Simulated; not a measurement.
**Th2Te (antifluorite): a single-point run**

The task is a single-point run on Th2Te (antifluorite). The structure is shown as the input types it.

Computed with an electronic-structure code (DFT PBEsol, scalar-relativistic, plane waves, PAW, unless a step's input says otherwise).

1 further run of the same task is left out (set aside as unsound or not needed).

### 1 The system as given

It takes space group Fm-3m (No. 225, cubic). Conventional cell: a = 13.876 Å, b = 13.876 Å, c = 13.876 Å, α = 90.00°, β = 90.00°, γ = 90.00°.

As a file:

```cif
data_structure
_symmetry_space_group_name_H-M 'Fm-3m'
_symmetry_Int_Tables_number 225
_cell_length_a 13.8756
_cell_length_b 13.8756
_cell_length_c 13.8756
_cell_angle_alpha 90.000
_cell_angle_beta 90.000
_cell_angle_gamma 90.000
_cell_volume 2671.48
loop_
_atom_site_label
_atom_site_type_symbol
_atom_site_symmetry_multiplicity
_atom_site_Wyckoff_symbol
_atom_site_fract_x
_atom_site_fract_y
_atom_site_fract_z
_atom_site_occupancy
Th1 Th 8 c 0.25000 0.75000 0.75000 1
Te1 Te 4 a 0.00000 0.00000 0.00000 1
```

### 2 The calculation

The input, input.yaml:

```yaml
crystal:
  lattice:
    - [0.0, 6.93778338, 6.93778338]
    - [6.93778338, 0.0, 6.93778338]
    - [6.93778338, 6.93778338, 0.0]
  atoms:
    - { symbol: Th, position: [0.25, 0.25, 0.25] }
    - { symbol: Th, position: [0.75, 0.75, 0.75] }
    - { symbol: Te, position: [0.0, 0.0, 0.0] }
basis:
  ecutwfc: 420
  ecutrho_ratio: 4
kpoints:
  mp_grid: { grid: [8, 8, 8] }
hamiltonian:
  xc: pbesol
scf:
  occupations: { method: gaussian, width: 0.05 }
  max_iter: 50
output:
  forces: true
  stress: true
```

On the command line:

```sh
dft run input.yaml --threads 4 --pin off --max-ram 4096MiB --backend cpu --events-out ev --progress --plain --runs-dir out
```

What happens when this is run?

This run ends as converged. Convergence says nothing about whether the input makes sense.

A unit slip: numbers in bohr are taken as ångström. The shortest distance in the input is 6.01 Å, between atoms 1 (Th) and 3 (Te).

Remedy: convert the lengths to the unit that the input reads.

Time and hardware: of two timed runs behind this (inputs of 3 atoms), the shorter needed 1.5 s of wall time and the longer 27 s, on 4 threads of Arm Neoverse V1. For example: PBEsol single point, 1.5 s. The hosts were shared with other jobs. The program was a development build.
